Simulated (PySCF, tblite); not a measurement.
**C₃H₂BrF₂O₂ radical: geometry, infrared bands and EPR parameters**

Wanted: the infrared bands and EPR parameters of C₃H₂BrF₂O₂ radical (`O=[C]OCC(F)(F)Br`), by calculation.

Computed with tblite 0.8.0 and PySCF 2.14.0, with density-fitted response routines of our own, on a single molecule in the gas phase. Atoms are numbered from 0 throughout.

## (1) Starting geometry

10 atoms, charge 0, multiplicity 2; geometry from: force field or distance geometry start.

Bonds of the start (Å): O0–C1 1.23, C1–O2 1.33, O2–C3 1.40, C3–C4 1.49, C4–F5 1.41, C4–F6 1.37, C4–Br7 1.95, C3–H8 1.12, C3–H9 1.12.

## (2) Geometry optimisation with GFN2-xTB

What the job is given:

```
{"job": {"kind": "relax", "xc": "GFN2-xTB", "basis": "xTB"}, "charge": 0, "multiplicity": 2}
O      1.890800    -1.300000    -0.603400
C      1.988400    -0.590300     0.397800
O      1.183500     0.416800     0.722800
C      0.082500     0.819800    -0.045200
C     -0.976200    -0.231000    -0.054300
F     -2.092800     0.159200    -0.819300
F     -0.544500    -1.432100    -0.548400
Br    -1.611700    -0.608700     1.752200
H      0.397600     0.953600    -1.110700
H     -0.308700     1.817300     0.286000
```

Started as:

```console
$ OMP_NUM_THREADS=1 python probes_run.py task.json out
```

One launch serves the whole session: the jobs run in the order shown.

Log:

```text
step      E/eV     max force
  0    -789.60526    3.986
  1    -789.78666    5.379
  2    -789.94033    1.097
  3    -789.96547    0.530
  4    -789.98248    0.311
  5    -789.99103    0.364
  6    -789.99867    0.298
  7    -790.00511    0.242
  8    -790.01276    0.257
  9    -790.02014    0.293
 10    -790.02716    0.237
 11    -790.03337    0.172
 12    -790.03826    0.159
 13    -790.04144    0.173
 14    -790.04353    0.127
 15    -790.04510    0.116
 16    -790.04641    0.102
 17    -790.04784    0.126
 18    -790.04948    0.141
 19    -790.05118    0.113
 20    -790.05288    0.110
 21    -790.05467    0.114
 22    -790.05671    0.143
 23    -790.05908    0.150
 24    -790.06122    0.119
 25    -790.06262    0.101
 26    -790.06380    0.114
 27    -790.06479    0.284
 28    -790.06599    0.146
 29    -790.06697    0.083
 30    -790.06808    0.086
 31    -790.06856    0.073
 32    -790.06988    0.073
 33    -790.07051    0.067
 34    -790.07086    0.057
 35    -790.07114    0.045
 36    -790.07141    0.049
 37    -790.07161    0.028
 38    -790.07166    0.024
 39    -790.07172    0.019
 40    -790.07178    0.019
 41    -790.07184    0.022
 42    -790.07190    0.022
 43    -790.07194    0.021
 44    -790.07198    0.020
 45    -790.07203    0.023
 46    -790.07210    0.026
 47    -790.07218    0.026
 48    -790.07225    0.026
 49    -790.07231    0.022
 50    -790.07237    0.024
 51    -790.07243    0.023
 52    -790.07248    0.017
 53    -790.07251    0.034
 54    -790.07255    0.022
 55    -790.07260    0.024
 56    -790.07273    0.036
 57    -790.07284    0.036
 58    -790.07303    0.049
 59    -790.07321    0.057
 60    -790.07343    0.056
 61    -790.07367    0.053
 62    -790.07391    0.051
 63    -790.07406    0.034
 64    -790.07410    0.048
 65    -790.07411    0.059
 66    -790.07415    0.012
 67    -790.07417    0.010
```

Along the way: (not every step is listed)

| step | energy from step 0 (eV) | largest force (eV/Å) |
| --- | --- | --- |
| 0 | 0.0000 | 3.9859 |
| 1 | -0.1814 | 5.3792 |
| 2 | -0.3351 | 1.0972 |
| 3 | -0.3602 | 0.5297 |
| 4 | -0.3772 | 0.3114 |
| 5 | -0.3858 | 0.3640 |
| 6 | -0.3934 | 0.2978 |
| 7 | -0.3998 | 0.2420 |
| 8 | -0.4075 | 0.2569 |
| 13 | -0.4362 | 0.1732 |
| 18 | -0.4442 | 0.1410 |
| 23 | -0.4538 | 0.1498 |
| 28 | -0.4607 | 0.1459 |
| 33 | -0.4652 | 0.0670 |
| 38 | -0.4664 | 0.0238 |
| 43 | -0.4667 | 0.0207 |
| 48 | -0.4670 | 0.0257 |
| 53 | -0.4672 | 0.0336 |
| 58 | -0.4678 | 0.0491 |
| 62 | -0.4686 | 0.0510 |
| 63 | -0.4688 | 0.0338 |
| 64 | -0.4688 | 0.0484 |
| 65 | -0.4688 | 0.0585 |
| 66 | -0.4689 | 0.0124 |
| 67 | -0.4689 | 0.0100 |

Close pairs (by a distance rule), those that changed most:

| bond | before (Å) | after (Å) | change (Å) |
| --- | --- | --- | --- |
| C4–F5 | 1.409 | 1.342 | -0.067 |
| O2–C3 | 1.402 | 1.464 | +0.062 |
| C1–O2 | 1.330 | 1.279 | -0.050 |
| O0–C1 | 1.231 | 1.190 | -0.041 |
| C4–F6 | 1.369 | 1.337 | -0.032 |
| C3–H9 | 1.121 | 1.092 | -0.030 |
| C3–C4 | 1.492 | 1.519 | +0.028 |
| C3–H8 | 1.119 | 1.095 | -0.024 |

The final coordinates are the input of the step that follows.

## (3) Infrared spectrum with GFN2-xTB

What the job is given:

```
{"job": {"kind": "ir", "xc": "GFN2-xTB", "basis": "xTB"}, "charge": 0, "multiplicity": 2}
O      2.530316    -0.817525    -0.674743
C      2.091195    -0.523602     0.391817
O      1.071524     0.120290     0.819084
C      0.074295     0.653806    -0.109834
C     -1.171784    -0.213014    -0.041445
F     -2.179741     0.356400    -0.719752
F     -0.970467    -1.416382    -0.588057
Br    -1.749478    -0.469677     1.810410
H      0.476531     0.646597    -1.128028
H     -0.163508     1.667761     0.218020
```

Log:

```text
mode    cm-1     km/mol
  1      25.0      1.96
  2      38.0      2.37
  3     132.2      0.05
  4     176.9      4.60
  5     268.4      3.33
  6     281.9     26.01
  7     293.3      1.56
  8     390.4      9.73
  9     435.8      3.00
 10     543.7     43.95
 11     566.4     15.65
 12     695.1      8.91
 13     771.0      1.89
 14     886.8     54.82
 15    1004.0    115.65
 16    1058.0    157.85
 17    1097.2     61.08
 18    1148.6     62.29
 19    1172.2    111.50
 20    1256.5     31.92
 21    1393.3     17.73
 22    1901.5    550.94
 23    2961.7      0.59
 24    2994.5      2.24
```

Which atoms move in the most intense modes:

| cm⁻¹ | km/mol | atoms |
| --- | --- | --- |
| 544 | 44.0 | F5 21 %, O2 18 %, C3 17 %, C4 15 % |
| 887 | 54.8 | C3 29 %, F6 26 %, H9 18 %, C4 18 % |
| 1004 | 115.7 | C4 34 %, C3 25 %, H8 13 %, F5 11 % |
| 1058 | 157.8 | C4 37 %, H9 28 % |
| 1097 | 61.1 | C4 35 %, C1 13 %, O2 12 %, H8 12 % |
| 1149 | 62.3 | C4 44 %, O2 13 % |
| 1172 | 111.5 | H8 37 %, H9 19 %, C4 17 %, O2 15 % |
| 1902 | 550.9 | C1 63 %, O0 35 % |

## (4) EPR parameters: B3LYP/def2-TZVP-core+pcH-1

Same as in step 3 but for these lines:

```diff
@@ -1,2 +1,2 @@
-{"job": {"kind": "ir", "xc": "GFN2-xTB", "basis": "xTB"}, "charge": 0, "multiplicity": 2}
+{"job": {"kind": "epr", "basis": "pcH-1"}, "charge": 0, "multiplicity": 2}
 O      2.530316    -0.817525    -0.674743
```

Method: UKS B3LYP, def2-TZVP-core on Br, pcH-1 on C F H O, non-relativistic, mean-field spin-orbit, GIAO.

Log:

```text
UKS, coarse grid
  cycle   1  E = -3039.54432716  |g| = 1.75e+00
  cycle   2  E = -3038.75855051  |g| = 1.76e+00
  cycle   3  E = -3039.48007000  |g| = 9.62e-01
  cycle   4  E = -3039.78251315  |g| = 2.91e-01
  cycle   5  E = -3039.80247767  |g| = 1.26e-01
  cycle   6  E = -3039.80788097  |g| = 2.53e-02
  cycle   7  E = -3039.80800588  |g| = 7.08e-03
  cycle   8  E = -3039.80802594  |g| = 2.78e-03
  cycle   9  E = -3039.80802983  |g| = 6.80e-04
UKS, final grid
  cycle   1  E = -3039.80804597  |g| = 9.09e-04
  cycle   2  E = -3039.80804517  |g| = 1.79e-03
  cycle   3  E = -3039.80804622  |g| = 2.86e-04
  cycle   4  E = -3039.80804624  |g| = 4.38e-05
  cycle   5  E = -3039.80804625  |g| = 2.69e-05
E = -3039.80804625 Eh   <S^2> = 0.7529 (exact 0.7500)
g shifts (ppm)      1          2          3
  rmc          -242       -242       -242
  gc             56         18       -103
  oz_so       -3989       -252       1404
  total       -4175       -476       1059
hyperfine (MHz)  atom isotope    a_iso     a_fc   dipolar eigenvalues
    0   17O     -57.89     -58.03    -95.99     43.68     52.31
    1   13C     613.44     613.72    -51.88    -43.64     95.53
    2   17O    -303.16    -303.22    -13.78      6.36      7.42
    3   13C      44.31      44.34     -9.86     -9.15     19.01
    4   13C      -3.56      -3.56     -0.62      0.09      0.54
    5   19F      22.38      22.54     -9.34     -9.26     18.61
    6   19F       0.21       0.15     -2.16     -2.03      4.19
    7  79Br       0.82       0.66     -2.55     -1.90      4.45
    8    1H      -6.87      -6.86     -6.82      2.05      4.77
    9    1H      -5.11      -5.10     -5.28     -1.22      6.51
```

Wall time 3 min (1 thread of Arm Neoverse V1, shared host); peak memory 1.2 GiB.

Principal g values 1.99814, 2.00184, 2.00338; g(iso) = 2.00112, against 2.00232 for a free electron.

Mean a(iso) over the nuclei that a row names, and the largest dipolar term of the row (other rows stand at the frozen geometry):

| nuclei | isotope | a(iso) (MHz) | a(iso) (G, at g = 2.0023) | largest dipolar term (MHz) |
| --- | --- | --- | --- | --- |
| C1 | 13C | 613.4 | 218.9 | 95.5 |
| O2 | 17O | -303.2 | -108.2 | -13.8 |
| O0 | 17O | -57.9 | -20.7 | -96.0 |
| C3 | 13C | 44.3 | 15.8 | 19.0 |
| F5, F6 | 19F | 11.3 | 4.0 | 18.6 |
| H8, H9 | 1H | -6.0 | -2.1 | -6.8 |
| C4 | 13C | -3.6 | -1.3 | -0.6 |
| Br7 | 79Br | 0.8 | 0.3 | 4.4 |

Mulliken spin populations:

| atom | value (e) |
| --- | --- |
| O0 | 0.21 |
| C1 | 0.69 |
| O2 | -0.01 |
| C3 | 0.11 |
| C4 | 0.00 |
| F5 | 0.00 |
| F6 | 0.00 |
| Br7 | 0.00 |
| H8 | 0.00 |
| H9 | 0.00 |

In first order the couplings over 0.8 MHz of 19F, 1H, 79Br give 36 distinct lines over 13.2 G, if the averaged nuclei exchange fast; the same motion can average rows kept apart here too.

The fields below are evaluated on a grid from the run's orbitals.

ELF in a plane through or near 4 of the atoms.

Ten even steps from ' ' (0.00) to '@' (1.00):
```
                                                        
                                                        
                                  ........              
                                  ::======::            
                ....              ..--++++==::          
              ..::..                ::++++++--..        
          ....------..        ..    ..--====--..        
      ..--==++****==..      ..::::::..........          
      ::**##%%##%%++..      ..======--..                
      --##%%**::##++..    ..::==::..==--::..            
      ::**##%%####--    ====++##::--%%##%%**::          
      ..--++****++..  **@@%%**++--==##==%%##::          
        ..::----..  ++@@@@@@%%..  --%%%%%%**..          
                    %%@@@@@@%%..  ::**##++::            
                    **@@@@%%++      ::::..              
                    ::++**==..                          
                                                        
                                                        
                                                        
                                                        
```
The map spans 10.5 Å across and 8.1 Å up, centred on the molecule. Atoms in the plane (x, y in Å): O0 (-2.6, 0.3), C4 (1.1, 0.2), F5 (2.1, -0.7), H8 (-0.5, -1.2).

On the surface of density 0.002 e/bohr³ the electrostatic potential runs from -1.15 V near O0 to 1.78 V near H9.

The spin density lies nearest to C1 60 %; O0 24 %; O2 7 %; C3 6 %.

## (5) Results

| quantity | value |
| --- | --- |
| strongest single infrared mode (GFN2-xTB) | 1902 cm⁻¹, 551 km/mol |
| zero-point energy (GFN2-xTB) | 30.7 kcal/mol |
| g(iso) (B3LYP) | 2.00112 |
| ⟨S²⟩ | 0.753 (exact 0.75) |
| largest a(iso) (averaged by class) | 13C on C1, 613.4 MHz |
| potential on the surface of density 0.002 e/bohr³, 1st and 99th percentile | -1.15 V and 1.78 V |

**Reading.** The optimisation took 67 steps and gained 0.469 eV; among the close pairs (by a distance rule), C4–F5 changed most, from 1.409 to 1.342 Å. All 24 modes are real, so the xTB geometry is a minimum. The strongest single mode, at 1902 cm⁻¹, moves mainly C1 and O0. GFN2-xTB is a fitted tight-binding method: band positions and strengths are rough. Its intensities can rank the bands wrongly. Most of the unpaired spin sits on C1 (0.69 e). The isotropic g lies 1.2 ppt below the free-electron value. The hyperfine terms hold no scalar relativity, which the heavier nuclei need. 
